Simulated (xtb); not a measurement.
# C2H2BClO (SMILES C#CB(O)Cl) at GFN1-xTB

What is the energy change on altering one bond length of C2H2BClO at GFN1-xTB? 

The calculation is run with xtb 6.7.1.

16 further runs of the same task are left out: 16 set aside as unsound or not needed.

### Step 1. The molecule

C2H2BClO has 7 atoms, charge 0, and is taken as a singlet. As SMILES, `C#CB(O)Cl`. The coordinates come from a GFN2-xTB relaxation. This is one conformer, not always the lowest.

Bond lengths: C1–C2 1.203 Å, C2–B3 1.518 Å, B3–O4 1.328 Å, B3–Cl5 1.760 Å, C1–H6 1.051 Å, O4–H7 0.958 Å. Angles: C1–C2–B3 177.7°, C2–B3–O4 121.2°, C2–B3–Cl5 118.0°, O4–B3–Cl5 120.8°, C2–C1–H6 179.6°, B3–O4–H7 118.0°.

### Step 2. Energy and forces at GFN1-xTB

Input file xtb.inp:

```
$chrg 0
$spin 0
$end
```

Input file coord:

```
$coord angs
    -0.7210400     0.0236700     1.8984700  C
    -0.2742500     0.0244000     0.7819000  C
     0.3407100     0.0495900    -0.6062600  B
    -0.2841300    -0.4910500    -1.6456900  O
     1.9123200     0.8182100    -0.7989400  Cl
    -1.1190100     0.0243400     2.8716500  H
     0.1454100    -0.4491600    -2.5011300  H
$end
```

The run is started by

```sh
$ xtb --grad --gfn 1 --input xtb.inp -- coord > xtb.out
```

The log of the run:

```text
* xtb version 6.7.1
[...]
          :  # basis functions                  30          :
[...]
          :  # electrons                        26          :
[...]
          :  Hamiltonian                  GFN1-xTB          :
[...]
          :  net charge                          0          :
          :  unpaired electrons                  0          :
[...]
   *** convergence criteria satisfied after 10 iterations ***
[...]
         ::                     SUMMARY                     ::
         :::::::::::::::::::::::::::::::::::::::::::::::::::::
         :: total energy             -15.685653488017 Eh    ::
         :: gradient norm              0.020851479304 Eh/a0 ::
         :: HOMO-LUMO gap              5.167630221534 eV    ::
         ::.................................................::
         :: SCC energy               -15.891311972547 Eh    ::
         :: -> electrostatic           0.040715407926 Eh    ::
         :: repulsion energy           0.207806542158 Eh    ::
         :: dispersion energy         -0.002148057628 Eh    ::
         :: halogen bond corr.         0.000000000000 Eh    ::
         :: add. restraining           0.000000000000 Eh    ::
         :: total charge               0.000000000000 e     ::
         :::::::::::::::::::::::::::::::::::::::::::::::::::::
[...]
        13        2.0000           -0.4605637             -12.5326 (HOMO)
        14                         -0.2706568              -7.3649 (LUMO)
[...]
     #   Z sym  total        # sym  WBO       # sym  WBO       # sym  WBO
 ---------------------------------------------------------------------------
     1   6      3.983 --     2      2.899     6      0.980
     2   6      3.966 --     1      2.899     3      1.025
     3   5      3.291 --     4      1.219     2      1.025     5      0.989
     4   8      2.150 --     3      1.219     7      0.847
     5  17      1.110 --     3      0.989
     6   1      0.993 --     1      0.980
     7   1      0.881 --     4      0.847
 ---------------------------------------------------------------------------
[...]
          | TOTAL ENERGY              -15.685653488017 Eh   |
          | GRADIENT NORM               0.020851479304 Eh/α |
          | HOMO-LUMO GAP               5.167630221534 eV   |
           -------------------------------------------------
[...]
```

Standard error:

```text
normal termination of xtb
```

It took 0.022 s on 1 thread of Arm Neoverse V1, shared host.

### Step 3. The distorted shape at the same level

Input file .CHRG:

```
0
```

Input file .UHF:

```
0
```

Input file coord:

```
$coord
     -1.489187334155      0.044523837222      3.904021105661  c
     -0.518257389679      0.046109317441      1.477576856845  c
      0.643848587921      0.093711518520     -1.145665360316  b
     -0.536927883790     -0.927950013497     -3.109903386035  o
      3.613761062644      1.546192812430     -1.509777790009  cl
     -2.241241639972      0.045789953726      5.743064775624  h
      0.274785075782     -0.848789386137     -4.726450702085  h
$end
```

The run is started by

```sh
$ xtb coord --json --grad --gfn1 | tee out.txt
```

The log of the run:

```text
* xtb version 6.7.1
[...]
[WARNING] Please study the warnings concerning your input carefully
-1- prog_main_parseArguments: The use of '--gfn1' is discouraged, please use '--gfn 1' next time
########################################################################
[...]
          :  # basis functions                  30          :
[...]
          :  # electrons                        26          :
[...]
          :  Hamiltonian                  GFN1-xTB          :
[...]
          :  net charge                          0          :
          :  unpaired electrons                  0          :
[...]
   *** convergence criteria satisfied after 11 iterations ***
[...]
         ::                     SUMMARY                     ::
         :::::::::::::::::::::::::::::::::::::::::::::::::::::
         :: total energy             -15.639580488372 Eh    ::
         :: gradient norm              0.317807160081 Eh/a0 ::
         :: HOMO-LUMO gap              3.857593852056 eV    ::
         ::.................................................::
         :: SCC energy               -15.771829754546 Eh    ::
         :: -> electrostatic           0.040872051525 Eh    ::
         :: repulsion energy           0.134356581690 Eh    ::
         :: dispersion energy         -0.002107315516 Eh    ::
         :: halogen bond corr.         0.000000000000 Eh    ::
         :: add. restraining           0.000000000000 Eh    ::
         :: total charge               0.000000000000 e     ::
         :::::::::::::::::::::::::::::::::::::::::::::::::::::
[...]
        13        2.0000           -0.4400908             -11.9755 (HOMO)
        14                         -0.2983268              -8.1179 (LUMO)
[...]
     #   Z sym  total        # sym  WBO       # sym  WBO       # sym  WBO
 ---------------------------------------------------------------------------
     1   6      3.969 --     2      2.852     6      0.981
     2   6      3.949 --     1      2.852     3      1.047
     3   5      3.307 --     4      1.209     2      1.047     5      0.981
     4   8      2.146 --     3      1.209     7      0.847
     5  17      1.113 --     3      0.981
     6   1      0.995 --     1      0.981
     7   1      0.882 --     4      0.847
 ---------------------------------------------------------------------------
[...]
          | TOTAL ENERGY              -15.639580488372 Eh   |
          | GRADIENT NORM               0.317807160081 Eh/α |
          | HOMO-LUMO GAP               3.857593852056 eV   |
           -------------------------------------------------
[...]
```

Standard error:

```text
normal termination of xtb
```

Wall time 0.022 s (1 thread of Arm Neoverse V1, shared host).

### Step 4. What came out

At GFN1-xTB:

```
                                                         quantity         value
                                        first shape: total energy  -15.68565 Eh
                                       first shape: dipole moment        1.14 D
                                         first shape: HOMO energy     -12.53 eV
                                         first shape: LUMO energy      -7.36 eV
                                       first shape: HOMO–LUMO gap       5.17 eV
                                   first shape: dispersion energy  -5.64 kJ/mol
                            first shape: largest force on an atom    0.704 eV/Å
                                    distorted shape: total energy  -15.63958 Eh
                                   distorted shape: dipole moment        1.04 D
                                     distorted shape: HOMO energy     -11.98 eV
                                     distorted shape: LUMO energy      -8.12 eV
                                   distorted shape: HOMO–LUMO gap       3.86 eV
                               distorted shape: dispersion energy  -5.53 kJ/mol
                        distorted shape: largest force on an atom   11.849 eV/Å
energy change with the C1–C2 bond stretched from 1.203 to 1.383 Å      1.254 eV
```

**Reading.** With the C1–C2 bond stretched from 1.203 to 1.383 Å the energy rises by 1.25 eV (121 kJ/mol). The first shape isn't relaxed at this level, so the change isn't measured from a minimum. The largest force (first shape) is 0.70 eV/Å: the shape isn't a stationary point for this species at this level.
